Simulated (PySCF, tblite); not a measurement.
**C₈H₉Al: geometry, infrared bands and NMR shifts**

What infrared bands and NMR shifts should C₈H₉Al (`C#[C][AlH][C]1(C#C)CCC1`) show?

The runs use tblite 0.8.0 and PySCF 2.14.0, with density-fitted response routines of our own; the level of theory stands in each step. All values are computed, except where a source is named. Atoms count from 0, in the outputs and in this text.

## Step 1: The molecule as given

18 atoms, charge 0, multiplicity 1; geometry from: force field or distance geometry start.

Bonds of the start (Å): C0–C1 1.23, C1–Al2 1.95, Al2–C3 2.01, C3–C4 1.44, C4–C5 1.21, C3–C6 1.53, C6–C7 1.53, C7–C8 1.52, C8–C3 1.51, C0–H9 1.05, Al2–H10 1.60, C5–H11 1.06, C6–H12 1.11, C6–H13 1.11, C7–H14 1.10, C7–H15 1.10, C8–H16 1.11, C8–H17 1.10.

## Step 2: Geometry optimisation with GFN2-xTB

The job: settings as JSON, then the geometry in Å.

```
{"job": {"kind": "relax", "xc": "GFN2-xTB", "basis": "xTB"}, "charge": 0, "multiplicity": 1}
C      3.409800     1.060600    -1.239400
C      2.509500     1.074900    -0.405500
Al     1.090900     1.054900     0.934800
C     -0.632000     0.181600     0.371600
C     -1.690900     1.068300    -0.019100
C     -2.578900     1.820400    -0.357400
C     -0.259900    -0.902300    -0.637800
C      0.008800    -1.779000     0.590800
C     -1.067200    -0.954000     1.273500
H      4.152400     1.059600    -1.976700
H      0.966400     2.275100     1.960300
H     -3.345300     2.492800    -0.636400
H      0.676800    -0.645400    -1.182100
H     -1.113900    -1.215200    -1.268200
H     -0.249700    -2.838900     0.445600
H      1.030900    -1.572700     0.955300
H     -2.081300    -1.336200     1.046700
H     -0.835100    -0.838400     2.338100
```

Launch:

```
$ OMP_NUM_THREADS=1 python probes_run.py task.json out
```

One launch serves the whole session: the jobs run in the order shown.

Log:

```text
step      E/eV     max force
  0    -614.43706    1.990
  1    -614.51981    4.203
  2    -614.68031    1.168
  3    -614.76378    1.564
  4    -614.80696    2.209
  5    -614.87815    0.515
  6    -614.89952    0.428
  7    -614.91561    0.263
  8    -614.92184    0.208
  9    -614.92742    0.155
 10    -614.92991    0.110
 11    -614.93169    0.090
 12    -614.93332    0.106
 13    -614.93549    0.117
 14    -614.93792    0.118
 15    -614.94030    0.101
 16    -614.94242    0.112
 17    -614.94442    0.116
 18    -614.94644    0.108
 19    -614.94884    0.128
 20    -614.95186    0.154
 21    -614.95532    0.203
 22    -614.95844    0.160
 23    -614.96061    0.107
 24    -614.96219    0.093
 25    -614.96395    0.133
 26    -614.96623    0.162
 27    -614.96877    0.121
 28    -614.97093    0.104
 29    -614.97251    0.098
 30    -614.97386    0.118
 31    -614.97526    0.106
 32    -614.97657    0.094
 33    -614.97774    0.077
 34    -614.97890    0.099
 35    -614.98016    0.111
 36    -614.98141    0.085
 37    -614.98243    0.094
 38    -614.98330    0.092
 39    -614.98429    0.083
 40    -614.98612    0.125
 41    -614.98831    0.137
 42    -614.99084    0.137
 43    -614.99284    0.106
 44    -614.99422    0.069
 45    -614.99503    0.059
 46    -614.99561    0.059
 47    -614.99615    0.133
 48    -614.99670    0.086
 49    -614.99743    0.067
 50    -614.99794    0.077
 51    -614.99850    0.093
 52    -614.99895    0.085
 53    -614.99933    0.044
 54    -614.99965    0.056
 55    -614.99997    0.055
 56    -615.00036    0.053
 57    -615.00092    0.069
 58    -615.00169    0.079
 59    -615.00265    0.116
 60    -615.00368    0.117
 61    -615.00462    0.073
 62    -615.00535    0.065
 63    -615.00594    0.060
 64    -615.00653    0.068
 65    -615.00719    0.062
 66    -615.00787    0.059
 67    -615.00846    0.059
 68    -615.00892    0.066
 69    -615.00930    0.047
 70    -615.00968    0.060
 71    -615.01021    0.116
 72    -615.01129    0.163
 73    -615.01305    0.239
 74    -615.01509    0.191
 75    -615.01700    0.127
 76    -615.01805    0.068
 77    -615.01873    0.071
 78    -615.01963    0.178
 79    -615.02121    0.142
 80    -615.02286    0.262
 81    -615.02421    0.146
 82    -615.02495    0.066
 83    -615.02527    0.051
 84    -615.02558    0.040
 85    -615.02573    0.041
 86    -615.02587    0.038
 87    -615.02598    0.035
 88    -615.02611    0.030
 89    -615.02621    0.022
 90    -615.02626    0.020
 91    -615.02630    0.017
 92    -615.02633    0.015
 93    -615.02639    0.018
 94    -615.02647    0.023
 95    -615.02655    0.024
 96    -615.02662    0.024
 97    -615.02669    0.024
 98    -615.02678    0.025
 99    -615.02691    0.034
100    -615.02707    0.038
101    -615.02730    0.035
102    -615.02761    0.039
103    -615.02800    0.037
104    -615.02839    0.045
105    -615.02868    0.045
106    -615.02887    0.039
107    -615.02901    0.038
108    -615.02914    0.034
109    -615.02928    0.040
110    -615.02943    0.042
111    -615.02960    0.029
112    -615.02973    0.020
113    -615.02978    0.018
114    -615.02982    0.016
115    -615.02986    0.016
116    -615.02989    0.013
117    -615.02992    0.013
118    -615.02995    0.011
119    -615.02998    0.012
120    -615.03000    0.008
```

Along the way: (not every step is listed)

| step | energy from step 0 (eV) | largest force (eV/Å) |
| --- | --- | --- |
| 0 | 0.0000 | 1.9898 |
| 1 | -0.0828 | 4.2033 |
| 2 | -0.2432 | 1.1685 |
| 3 | -0.3267 | 1.5635 |
| 4 | -0.3699 | 2.2089 |
| 5 | -0.4411 | 0.5149 |
| 6 | -0.4625 | 0.4283 |
| 7 | -0.4786 | 0.2630 |
| 8 | -0.4848 | 0.2085 |
| 18 | -0.5094 | 0.1083 |
| 28 | -0.5339 | 0.1035 |
| 38 | -0.5462 | 0.0922 |
| 48 | -0.5596 | 0.0858 |
| 58 | -0.5646 | 0.0791 |
| 68 | -0.5719 | 0.0660 |
| 78 | -0.5826 | 0.1784 |
| 88 | -0.5891 | 0.0296 |
| 98 | -0.5897 | 0.0253 |
| 108 | -0.5921 | 0.0340 |
| 115 | -0.5928 | 0.0158 |
| 116 | -0.5928 | 0.0135 |
| 117 | -0.5929 | 0.0133 |
| 118 | -0.5929 | 0.0110 |
| 119 | -0.5929 | 0.0115 |
| 120 | -0.5929 | 0.0082 |

Close pairs (by a distance rule), those that changed most:

| bond | before (Å) | after (Å) | change (Å) |
| --- | --- | --- | --- |
| Al2–H10 | 1.599 | 1.548 | -0.051 |
| C3–C8 | 1.514 | 1.557 | +0.043 |
| C3–C6 | 1.527 | 1.556 | +0.029 |
| C8–H16 | 1.107 | 1.089 | -0.018 |
| C6–H12 | 1.113 | 1.096 | -0.018 |
| C6–H13 | 1.107 | 1.090 | -0.017 |
| C0–C1 | 1.227 | 1.213 | -0.015 |
| Al2–C3 | 2.012 | 2.024 | +0.012 |

The final coordinates are the input of the step that follows.

## Step 3: Harmonic vibrations with GFN2-xTB

The job: settings as JSON, then the geometry in Å.

```
{"job": {"kind": "ir", "xc": "GFN2-xTB", "basis": "xTB"}, "charge": 0, "multiplicity": 1}
C      3.536584     1.240255    -1.218816
C      2.597097     1.126914    -0.460673
Al     1.131948     0.956297     0.807595
C     -0.702882     0.316396     0.239906
C     -1.831214     1.090393    -0.189968
C     -2.795140     1.701979    -0.558900
C     -0.313391    -0.880769    -0.674615
C     -0.082069    -1.694536     0.595078
C     -0.967989    -0.721785     1.369684
H      4.351922     1.341381    -1.881852
H      1.323319     1.093241     2.337156
H     -3.619418     2.267772    -0.876203
H      0.549532    -0.744804    -1.335899
H     -1.156630    -1.246181    -1.260097
H     -0.355958    -2.747769     0.587645
H      0.966238    -1.600998     0.921764
H     -2.009082    -1.038816     1.411735
H     -0.631628    -0.452654     2.380526
```

Log:

```text
mode    cm-1     km/mol
  1      32.3      0.39
  2      65.7      0.05
  3      92.1      0.55
  4     123.3      1.05
  5     148.7      0.51
  6     162.9      2.93
  7     168.3      2.57
  8     231.4     19.99
  9     271.5      1.23
 10     374.6     10.91
 11     441.9     83.38
 12     454.3     64.19
 13     486.3     15.28
 14     553.0     17.24
 15     601.6     22.30
 16     644.2    144.21
 17     658.8     23.35
 18     667.5    129.13
 19     688.1     29.72
 20     693.9    140.01
 21     788.5     12.60
 22     840.5      0.38
 23     898.5      0.95
 24     980.5      1.67
 25    1021.2      0.31
 26    1028.9      4.49
 27    1030.2      0.24
 28    1097.3      1.75
 29    1165.1      1.43
 30    1167.2      2.54
 31    1179.5      8.88
 32    1216.9      0.96
 33    1245.7      0.49
 34    1258.1      0.06
 35    1453.4      0.82
 36    1459.5      0.65
 37    1477.4      1.38
 38    1766.2    339.13
 39    2121.5     54.89
 40    2261.7     50.58
 41    2835.4     80.79
 42    2867.7     51.76
 43    2904.6     57.70
 44    2988.4     29.24
 45    2993.4     23.71
 46    3003.6     88.42
 47    3314.0      7.84
 48    3392.2      1.05
```

Which atoms move in the most intense modes:

| cm⁻¹ | km/mol | atoms |
| --- | --- | --- |
| 442 | 83.4 | H10 39 %, C4 27 %, Al2 11 % |
| 454 | 64.2 | H10 31 %, C4 30 % |
| 644 | 144.2 | H11 32 %, H10 22 % |
| 668 | 129.1 | H10 22 %, Al2 17 %, H9 16 %, H11 14 % |
| 694 | 140.0 | H9 62 %, C0 14 %, H10 13 % |
| 1766 | 339.1 | H10 96 % |
| 2835 | 80.8 | H15 87 % |
| 3004 | 88.4 | H14 63 %, H16 21 % |

## Step 4: NMR shieldings: PBE0/pcSseg-1

Same as in step 3 but for these lines:

```diff
@@ -1,2 +1,2 @@
-{"job": {"kind": "ir", "xc": "GFN2-xTB", "basis": "xTB"}, "charge": 0, "multiplicity": 1}
+{"job": {"kind": "nmr", "xc": "PBE0", "basis": "pcSseg-1"}, "charge": 0, "multiplicity": 1}
 C      3.536584     1.240255    -1.218816
```

Method: GIAO PBE0/pcSseg-1 NMR shielding, non-relativistic, gas phase.

Log:

```text
coarse grid: 15896 points
cycle   1  E = -551.8448353849  dE =  1.166e+00  |g| = 5.343e-01  |ddm| = 4.233e+00
cycle   2  E = -551.8430781571  dE =  1.757e-03  |g| = 5.465e-01  |ddm| = 1.393e+00
cycle   3  E = -551.9205061622  dE = -7.743e-02  |g| = 1.267e-01  |ddm| = 6.673e-01
cycle   4  E = -551.9235656551  dE = -3.059e-03  |g| = 6.281e-02  |ddm| = 1.322e-01
cycle   5  E = -551.9245740153  dE = -1.008e-03  |g| = 1.136e-02  |ddm| = 6.007e-02
cycle   6  E = -551.9246021697  dE = -2.815e-05  |g| = 4.114e-03  |ddm| = 1.708e-02
cycle   7  E = -551.9246061976  dE = -4.028e-06  |g| = 9.667e-04  |ddm| = 5.514e-03
final grid: 149904 points
cycle   8  E = -551.9819758811  dE = -3.862e-05  |g| = 8.301e-03  |ddm| = 5.462e-02
cycle   9  E = -551.9819550573  dE =  2.082e-05  |g| = 1.230e-02  |ddm| = 2.205e-02
cycle  10  E = -551.9819924466  dE = -3.739e-05  |g| = 2.882e-03  |ddm| = 1.369e-02
cycle  11  E = -551.9819944824  dE = -2.036e-06  |g| = 4.119e-04  |ddm| = 2.552e-03
cycle  12  E = -551.9819945187  dE = -3.629e-08  |g| = 1.401e-04  |ddm| = 6.997e-04
cycle  13  E = -551.9819945230  dE = -4.311e-09  |g| = 5.450e-05  |ddm| = 1.699e-04
cycle  14  E = -551.9819945236  dE = -5.393e-10  |g| = 2.713e-05  |ddm| = 5.255e-05
converged SCF energy = -551.9819945236

GIAO shielding tensors (ppm)
atom      isotropic    diamagn.    paramagn.     s11        s22        s33       span
  0 C       79.331     260.463    -181.132     -9.845     -6.524    254.364    264.209
  1 C       89.640     252.579    -162.938     -8.515     -6.596    284.032    292.547
  2 Al     341.125     795.306    -454.181    294.831    356.507    372.037     77.206
  3 C      164.486     257.645     -93.159    147.255    157.350    188.853     41.598
  4 C       93.374     244.732    -151.358    -15.779     -4.262    300.164    315.943
  5 C      112.634     260.064    -147.430     44.277     57.527    236.097    191.820
  6 C      150.717     246.003     -95.286    137.232    140.630    174.289     37.057
  7 C      162.528     251.916     -89.388    154.694    163.951    168.939     14.244
  8 C      151.140     249.146     -98.006    139.120    141.337    172.963     33.842
  9 H       29.663      32.515      -2.851     24.400     24.652     39.937     15.537
 10 H       26.589      27.997      -1.408     23.427     24.673     31.667      8.240
 11 H       30.011      34.599      -4.587     25.038     25.188     39.808     14.770
 12 H       28.832      30.852      -2.021     24.242     28.215     34.039      9.798
 13 H       29.336      30.937      -1.601     27.012     27.668     33.328      6.316
 14 H       29.635      29.428       0.207     25.194     26.291     37.421     12.227
 15 H       30.709      30.777      -0.068     28.007     29.491     34.628      6.622
 16 H       29.314      30.923      -1.608     26.714     27.703     33.527      6.814
 17 H       29.048      29.987      -0.939     25.365     27.150     34.629      9.264
```

It took 69 s on 1 thread of Arm Neoverse N1, shared host; peak memory 0.93 GiB.

Shifts follow as δ = σ(reference) − σ, with reference shieldings (ppm) from runs at the same level and on the same kind of geometry: 1H TMS 31.72, 13C TMS 186.9, 27Al AlH4- 490.0. The references are single molecules in the gas phase. Shifts against hydride references such as AlH4− lie on their own scale. Atoms listed in one row are averaged.

| atoms | environment | σ (ppm) | δ (ppm) |
| --- | --- | --- | --- |
| C0 | terminal alkyne carbon | 79.3 | 107.6 |
| C1 | alkyne carbon | 89.6 | 97.3 |
| C4 | alkyne carbon | 93.4 | 93.6 |
| C5 | terminal alkyne carbon | 112.6 | 74.3 |
| C6, C8 | sp3 CH2 in a ring | 150.9 | 36.0 |
| C7 | sp3 CH2 in a ring | 162.5 | 24.4 |
| C3 | propargylic fully substituted sp3 carbon bonded to Al | 164.5 | 22.4 |
| H10 | hydrogen on an aluminium bonded to 2 C | 26.59 | 5.13 |
| H12, H17 | hydrogen on an sp3 CH2 in a ring | 28.94 | 2.78 |
| H13, H16 | hydrogen on an sp3 CH2 in a ring | 29.33 | 2.39 |
| H14 | hydrogen on an sp3 CH2 in a ring | 29.64 | 2.08 |
| H9 | hydrogen on a terminal alkyne carbon | 29.66 | 2.05 |
| H11 | hydrogen on a terminal alkyne carbon | 30.01 | 1.71 |
| H15 | hydrogen on an sp3 CH2 in a ring | 30.71 | 1.01 |
| Al2 | aluminium bonded to 2 C, H | 341.1 | 148.8 |

Charges from the same density, by scheme (e):

| atoms | Mulliken | IAO | Hirshfeld | ESP fit |
| --- | --- | --- | --- | --- |
| C0 | -0.13 | -0.18 | -0.08 | -0.23 |
| C1 | -0.24 | -0.37 | -0.22 | -0.42 |
| Al2 | 0.91 | 0.89 | 0.55 | 0.91 |
| C3 | -0.89 | -0.30 | -0.10 | 0.10 |
| C4 | 0.52 | -0.02 | -0.05 | -0.22 |
| C5 | -0.45 | -0.28 | -0.14 | -0.36 |
| C6, C8 | -0.07 | -0.25 | -0.07 | -0.24 |
| C7 | -0.28 | -0.25 | -0.06 | -0.07 |

Mayer bond orders: C0–C1 2.46, C1–Al2 0.92, Al2–C3 0.71, C3–C4 1.08, C4–C5 2.37, C3–C6 0.94, C6–C7 0.99, C7–C8 0.99, C8–C3 0.94.

Ring of atoms C3, C6, C7, C8: NICS(0) -4.0, NICS(1) -2.5, NICS(1)zz 1.7 ppm (means of both faces; NICS(1) differs between them: -4.2 and -0.9).

The two faces differ (NICS(1)zz -0.9 and 4.2 ppm).

## Step 5: What came out

```
                                                               quantity                                          value
                              strongest single infrared mode (GFN2-xTB)                          1766 cm⁻¹, 339 km/mol
                                           zero-point energy (GFN2-xTB)                                  81.9 kcal/mol
13C shifts against TMS (PBE0/pcSseg-1, means over atoms taken as alike)  107.6, 97.3, 93.6, 74.3, 36.0, 24.4, 22.4 ppm
 1H shifts against TMS (PBE0/pcSseg-1, means over atoms taken as alike)   5.13, 2.78, 2.39, 2.08, 2.05, 1.71, 1.01 ppm
                              27Al shifts against AlH4- (PBE0/pcSseg-1)                                      148.8 ppm
```

What this shows: The optimisation took 120 steps and gained 0.593 eV; among the close pairs (by a distance rule), Al2–H10 changed most, from 1.599 to 1.548 Å. No mode is imaginary among the 48: a minimum at this level. The strongest single mode, at 1766 cm⁻¹, moves mainly H10. Unscaled tight-binding wavenumbers are off by several per cent, some by more. Its intensities can rank the bands wrongly. At PBE0/pcSseg-1: The largest span, 316 ppm, is at C4, where the paramagnetic term is -151 ppm.
